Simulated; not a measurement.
# AlFH3NO2Si: two torsions, part 2 of 2

Aim: map the energy of AlFH₃NO₂Si, SMILES O[Si]1(O)[NH][Al]1[F] over two coordinates, and find its wells, ridges and stiffness.

RKS B3LYP-D4/def2-SVP.

### 4 Point (108°, 72°)

File input.yaml:

```yaml
crystal:
  periodic: [false, false, false]
  atoms:
    - { symbol: O, position_ang: [0.638503, -0.966795, 1.579667] }
    - { symbol: Si, position_ang: [0.469428, -0.217691, 0.09841] }
    - { symbol: O, position_ang: [-1.176432, -0.173029, -0.094853] }
    - { symbol: "N", position_ang: [1.28814, 1.304894, -0.20712] }
    - { symbol: Al, position_ang: [2.038976, 0.307828, -1.50222] }
    - { symbol: F, position_ang: [3.147638, 0.622384, -2.70018] }
    - { symbol: H, position_ang: [0.18508, -0.550797, 2.322605] }
    - { symbol: H, position_ang: [-1.512731, -0.631021, -0.876139] }
    - { symbol: H, position_ang: [1.149179, 2.218456, 0.22786] }
basis:
  gaussian: { orbitals: def2-SVP }
hamiltonian:
  xc: { name: B3LYP }
  dispersion: d4
output:
  forces: true
```

The run is started by

```bash
dft run input.yaml --threads 1 --pin off --max-ram 2560MiB --backend cpu --events-out ev --progress --plain --runs-dir out
```

Log:

```text
Warning: RAYON_NUM_THREADS=1 ignored (pool sized by the plan → 1); use --threads N
Engine: dft, x86_64-unknown-linux-gnu
Functional definition: B3LYP
  parameter a0 = 0.2
  parameter ax = 0.72
  parameter ac = 0.81
  exchange = (1 - a0 - ax)*slater_x + ax*b88_x + a0*exact_x
  correlation = (1 - ac)*vwn_rpa_c + ac*lyp_c
1008 factors; integrals over basis functions are off by at most 5.8e-4 eV
mean field evaluation 1: about -22801.5624 eV, gradient 9.6e1 eV
mean field evaluation 2: about -22749.6787 eV, gradient 1.7e2 eV
mean field evaluation 4: about -22818.0263 eV, gradient 1.7e1 eV
mean field evaluation 8: about -22818.6426 eV, gradient 1.1e0 eV
mean field evaluation 16: about -22818.6455 eV, gradient 2.1e-4 eV
mean field -22818.64550655 eV, -838.5697553321 hartree, gradient 3.7e-5 eV, S^2 0.000000; 0 other end points of the search recorded, 0 dependent functions left out
the calculation of the forces begins
reference -22818.64576416 eV, -838.5697647993 hartree; 31, 31 occupied and 76, 76 virtual orbitals, 1008 factors
Total energy: -22818.99587829 eV, -838.5826312562 hartree
Atom 0 at     0.638503    -0.966795     1.579667 Å, force     0.559704     0.194819    -0.164978 eV/Å
Atom 1 at     0.469428    -0.217691     0.098410 Å, force     0.036567    -0.331734     0.273827 eV/Å
Atom 2 at    -1.176432    -0.173029    -0.094853 Å, force    -0.506405    -0.072996    -0.370511 eV/Å
Atom 3 at     1.288140     1.304894    -0.207120 Å, force     0.084983     0.096079    -0.122156 eV/Å
Atom 4 at     2.038976     0.307828    -1.502220 Å, force     0.003400     0.105553     0.250332 eV/Å
Atom 5 at     3.147638     0.622384    -2.700180 Å, force    -0.048180    -0.059282     0.021413 eV/Å
Atom 6 at     0.185080    -0.550797     2.322605 Å, force    -0.148031    -0.048436     0.048407 eV/Å
Atom 7 at    -1.512731    -0.631021    -0.876139 Å, force    -0.061445     0.155639     0.071528 eV/Å
Atom 8 at     1.149179     2.218456     0.227860 Å, force     0.079407    -0.039642    -0.007862 eV/Å
Dipole moment:    -0.281677     0.136394     0.061153 e Å
```

Run time: 7.2 s. Hardware: 1 thread of Intel Xeon Platinum 8375C at 2.90GHz (Ice Lake), shared host; peak memory 0.22 GiB.

On the map this point reads 22.6 kJ/mol.

### 5 The run at (−72°, 72°)

input.yaml: that of step 4 with these lines changed.

```diff
@@ -10,3 +10,3 @@
     - { symbol: H, position_ang: [0.18508, -0.550797, 2.322605] }
-    - { symbol: H, position_ang: [-1.512731, -0.631021, -0.876139] }
+    - { symbol: H, position_ang: [-1.659458, 0.307196, 0.590224] }
     - { symbol: H, position_ang: [1.149179, 2.218456, 0.22786] }
```

The run is started by

```bash
dft run input.yaml --threads 1 --pin off --max-ram 2560MiB --backend cpu --events-out ev --progress --plain --runs-dir out
```

Log:

```text
Warning: RAYON_NUM_THREADS=1 ignored (pool sized by the plan → 1); use --threads N
[... 7 set-up lines as earlier in the session ...]
1009 factors; integrals over basis functions are off by at most 5.8e-4 eV
mean field evaluation 1: about -22801.5320 eV, gradient 9.6e1 eV
mean field evaluation 2: about -22754.3693 eV, gradient 1.6e2 eV
mean field evaluation 4: about -22817.9960 eV, gradient 1.5e1 eV
mean field evaluation 8: about -22818.5225 eV, gradient 8.6e-1 eV
mean field evaluation 16: about -22818.5245 eV, gradient 3.5e-4 eV
mean field -22818.52445231 eV, -838.5653066712 hartree, gradient 1.2e-5 eV, S^2 0.000000; 0 other end points of the search recorded, 0 dependent functions left out
the calculation of the forces begins
reference -22818.52471502 eV, -838.5653163255 hartree; 31, 31 occupied and 76, 76 virtual orbitals, 1009 factors
Total energy: -22818.87620864 eV, -838.5782334778 hartree
Atom 0 at     0.638503    -0.966795     1.579667 Å, force     0.665520     0.067749     0.069125 eV/Å
Atom 1 at     0.469428    -0.217691     0.098410 Å, force    -0.075564    -0.352551     0.135085 eV/Å
Atom 2 at    -1.176432    -0.173029    -0.094853 Å, force    -0.498666     0.271150    -0.442893 eV/Å
Atom 3 at     1.288140     1.304894    -0.207120 Å, force     0.194457     0.173734    -0.098167 eV/Å
Atom 4 at     2.038976     0.307828    -1.502220 Å, force    -0.125867     0.123443     0.277961 eV/Å
Atom 5 at     3.147638     0.622384    -2.700180 Å, force    -0.076008    -0.094448     0.047053 eV/Å
Atom 6 at     0.185080    -0.550797     2.322605 Å, force    -0.077069    -0.079665     0.072780 eV/Å
Atom 7 at    -1.659458     0.307196     0.590224 Å, force    -0.119640    -0.102017    -0.021674 eV/Å
Atom 8 at     1.149179     2.218456     0.227860 Å, force     0.112837    -0.007396    -0.039270 eV/Å
Dipole moment:    -0.266839     0.421897     0.467918 e Å
```

Wall time 4.8 s (1 thread of Intel Xeon Platinum 8375C at 2.90GHz (Ice Lake), shared host); peak memory 0.23 GiB.

That is 34.2 kJ/mol from the zero.

### 6 Point (−144°, −72°)

File input.yaml:

```yaml
crystal:
  periodic: [false, false, false]
  atoms:
    - { symbol: O, position_ang: [0.638503, -0.966795, 1.579667] }
    - { symbol: Si, position_ang: [0.469428, -0.217691, 0.09841] }
    - { symbol: O, position_ang: [1.762951, -0.810064, -0.752526] }
    - { symbol: "N", position_ang: [-1.066647, -0.29593, -0.74791] }
    - { symbol: Al, position_ang: [-0.926776, 1.488114, -0.566803] }
    - { symbol: F, position_ang: [-1.871961, 2.770764, -1.040745] }
    - { symbol: H, position_ang: [0.18508, -0.550797, 2.322605] }
    - { symbol: H, position_ang: [2.426831, -1.272926, -0.225] }
    - { symbol: H, position_ang: [-1.552715, -1.102513, -1.143226] }
basis:
  gaussian: { orbitals: def2-SVP }
hamiltonian:
  xc: { name: B3LYP }
  dispersion: d4
output:
  forces: true
```

The run is started by

```bash
dft run input.yaml --threads 1 --pin off --max-ram 2560MiB --backend cpu --events-out ev --progress --plain --runs-dir out
```

Log:

```text
Warning: RAYON_NUM_THREADS=1 ignored (pool sized by the plan → 1); use --threads N
[... 7 set-up lines as earlier in the session ...]
1008 factors; integrals over basis functions are off by at most 5.0e-4 eV
mean field evaluation 1: about -22801.8258 eV, gradient 9.6e1 eV
mean field evaluation 2: about -22749.2297 eV, gradient 1.7e2 eV
mean field evaluation 4: about -22818.2425 eV, gradient 1.7e1 eV
mean field evaluation 8: about -22818.8669 eV, gradient 1.1e0 eV
mean field evaluation 16: about -22818.8700 eV, gradient 8.5e-4 eV
mean field -22818.86999621 eV, -838.5780051750 hartree, gradient 3.0e-5 eV, S^2 0.000000; 0 other end points of the search recorded, 0 dependent functions left out
the calculation of the forces begins
reference -22818.87025449 eV, -838.5780146668 hartree; 31, 31 occupied and 76, 76 virtual orbitals, 1008 factors
Total energy: -22819.21991490 eV, -838.5908644498 hartree
Atom 0 at     0.638503    -0.966795     1.579667 Å, force     0.063131     0.064226     0.065969 eV/Å
Atom 1 at     0.469428    -0.217691     0.098410 Å, force     0.007679     0.011292     0.009499 eV/Å
Atom 2 at     1.762951    -0.810064    -0.752526 Å, force    -0.022763    -0.043325    -0.056802 eV/Å
Atom 3 at    -1.066647    -0.295930    -0.747910 Å, force     0.031025     0.032099    -0.020493 eV/Å
Atom 4 at    -0.926776     1.488114    -0.566803 Å, force    -0.022996    -0.033234     0.004426 eV/Å
Atom 5 at    -1.871961     2.770764    -1.040745 Å, force     0.008598     0.001630     0.003694 eV/Å
Atom 6 at     0.185080    -0.550797     2.322605 Å, force    -0.058342    -0.052097    -0.020490 eV/Å
Atom 7 at     2.426831    -1.272926    -0.225000 Å, force    -0.010626     0.013423     0.007293 eV/Å
Atom 8 at    -1.552715    -1.102513    -1.143226 Å, force     0.004293     0.005986     0.006905 eV/Å
Dipole moment:     0.036142    -0.216689     0.359537 e Å
```

Run time: 5.2 s. Hardware: 1 thread of Intel Xeon Platinum 8375C at 2.90GHz (Ice Lake), shared host; peak memory 0.23 GiB.

On the map this point reads 1.0 kJ/mol.

### 7 Energy over the grid

100 points were computed. Energies in kJ/mol, from the relaxed molecule at the same level:

| dihedral H7–O1–Si2–N4 (°) ↓, dihedral N4–Si2–O3–H8 (°) → | −180 | −144 | −108 | −72 | −36 | 0 | 36 | 72 | 108 | 144 |
| --- | --- | --- | --- | --- | --- | --- | --- | --- | --- | --- |
| 144 | 19.6 | 20.6 | 20.3 | 21.2 | 19.5 | 11.6 | 4.5 | 5.7 | 12.7 | 18.0 |
| 108 | 15.6 | 18.9 | 24.5 | 27.0 | 23.1 | 12.9 | 5.9 | 8.3 | 14.6 | 16.5 |
| 72 | 18.1 | 18.1 | 26.3 | 34.2 | 33.0 | 22.3 | 13.7 | 15.9 | 22.6 | 22.9 |
| 36 | 20.1 | 16.4 | 22.9 | 34.2 | 37.8 | 28.9 | 18.6 | 18.7 | 25.3 | 26.4 |
| 0 | 14.2 | 9.1 | 13.2 | 24.4 | 30.3 | 24.5 | 15.1 | 13.4 | 18.5 | 19.9 |
| −36 | 5.6 | 1.3 | 5.1 | 14.6 | 19.2 | 14.7 | 8.3 | 8.1 | 11.7 | 11.3 |
| −72 | 4.9 | 1.0 | 6.1 | 15.1 | 17.3 | 11.5 | 7.0 | 10.1 | 14.7 | 12.4 |
| −108 | 13.6 | 8.1 | 12.8 | 22.4 | 24.3 | 16.7 | 11.1 | 15.6 | 23.1 | 22.1 |
| −144 | 22.2 | 15.5 | 17.1 | 25.5 | 28.3 | 20.7 | 13.1 | 16.1 | 25.4 | 28.3 |
| −180 | 23.8 | 19.2 | 17.7 | 22.5 | 24.3 | 17.4 | 9.3 | 10.5 | 19.2 | 25.1 |

On the same grid, dipole moment (D):

| dihedral H7–O1–Si2–N4 (°) ↓, dihedral N4–Si2–O3–H8 (°) → | −180 | −144 | −108 | −72 | −36 | 0 | 36 | 72 | 108 | 144 |
| --- | --- | --- | --- | --- | --- | --- | --- | --- | --- | --- |
| 144 | 2.80 | 3.01 | 2.99 | 2.83 | 2.67 | 2.46 | 2.18 | 2.01 | 2.13 | 2.45 |
| 108 | 2.65 | 3.01 | 3.14 | 3.14 | 3.11 | 2.91 | 2.51 | 2.09 | 1.93 | 2.19 |
| 72 | 2.32 | 2.90 | 3.18 | 3.29 | 3.31 | 3.11 | 2.62 | 1.99 | 1.53 | 1.70 |
| 36 | 2.03 | 2.77 | 3.18 | 3.35 | 3.36 | 3.12 | 2.56 | 1.81 | 1.15 | 1.25 |
| 0 | 1.80 | 2.56 | 3.00 | 3.17 | 3.14 | 2.85 | 2.26 | 1.48 | 0.77 | 0.95 |
| −36 | 1.62 | 2.24 | 2.57 | 2.67 | 2.59 | 2.27 | 1.70 | 1.00 | 0.46 | 0.87 |
| −72 | 1.68 | 2.02 | 2.10 | 2.00 | 1.83 | 1.49 | 1.01 | 0.63 | 0.80 | 1.23 |
| −108 | 2.00 | 2.10 | 1.89 | 1.49 | 1.13 | 0.76 | 0.48 | 0.82 | 1.34 | 1.73 |
| −144 | 2.36 | 2.41 | 2.12 | 1.61 | 1.16 | 0.87 | 0.85 | 1.24 | 1.74 | 2.12 |
| −180 | 2.66 | 2.78 | 2.60 | 2.24 | 1.92 | 1.70 | 1.56 | 1.68 | 2.02 | 2.37 |

The largest force on an atom (eV/Å) at each point:

```tsv
dihedral H7–O1–Si2–N4 (°) ↓, dihedral N4–Si2–O3–H8 (°) →	−180	−144	−108	−72	−36	0	36	72	108	144
144	0.65	0.57	0.60	0.68	0.63	0.55	0.49	0.56	0.70	0.71
108	0.65	0.58	0.62	0.68	0.65	0.61	0.51	0.54	0.66	0.71
72	0.67	0.58	0.65	0.72	0.74	0.65	0.55	0.54	0.63	0.73
36	0.62	0.48	0.55	0.69	0.58	0.48	0.41	0.43	0.57	0.67
0	0.44	0.27	0.31	0.50	0.41	0.34	0.33	0.38	0.46	0.48
−36	0.25	0.12	0.23	0.32	0.32	0.32	0.40	0.39	0.33	0.30
−72	0.21	0.11	0.19	0.30	0.34	0.35	0.37	0.32	0.29	0.30
−108	0.44	0.28	0.38	0.45	0.36	0.35	0.33	0.35	0.41	0.53
−144	0.64	0.48	0.54	0.65	0.54	0.43	0.41	0.49	0.60	0.69
−180	0.68	0.56	0.59	0.69	0.68	0.57	0.52	0.57	0.70	0.72
```

Energy (kJ/mol) at eleven even steps along the easiest path on the interpolated surface, from (−144°, −72°): 0.0, 1.1, 3.6, 7.2, 9.8, 11.8, 11.9, 10.9, 8.7, 7.3, 6.5.

### 8 What came out

This closing draws on all 2 parts.

| quantity | value |
| --- | --- |
| lowest point | (−144°, −72°), 1.0 kJ/mol |
| highest computed point | (−36°, 36°), 36.8 kJ/mol above the lowest |
| dipole moment (D) | 0.46 at (108°, −36°) to 3.36 at (−36°, 36°); 2.02 at the lowest point |
| largest force on an atom (eV/Å) | 0.11 at (−144°, −72°) to 0.74 at (−36°, 72°); 0.11 at the lowest point |
| time for the whole task | 11 min on 1 thread, shared host |

The lowest computed point is at (−144°, −72°), 1.0 kJ/mol from the relaxed molecule at the same level. There are further wells near (36°, 144°) (3.5 kJ/mol above the lowest at that grid point); (36°, −72°) (6.0 kJ/mol above the lowest at that grid point). The highest computed point, (−36°, 36°), lies 36.8 kJ/mol above the lowest. On the interpolated surface the easiest way out of the lowest well to the well at (36°, −72°) passes a barrier of about 12 kJ/mol. Round the minimum the valley is somewhat tilted: raising dihedral N4–Si2–O3–H8 shifts the best value of dihedral H7–O1–Si2–N4 upwards (coupling k₁₂/√(k₁₁k₂₂) about −0.1).
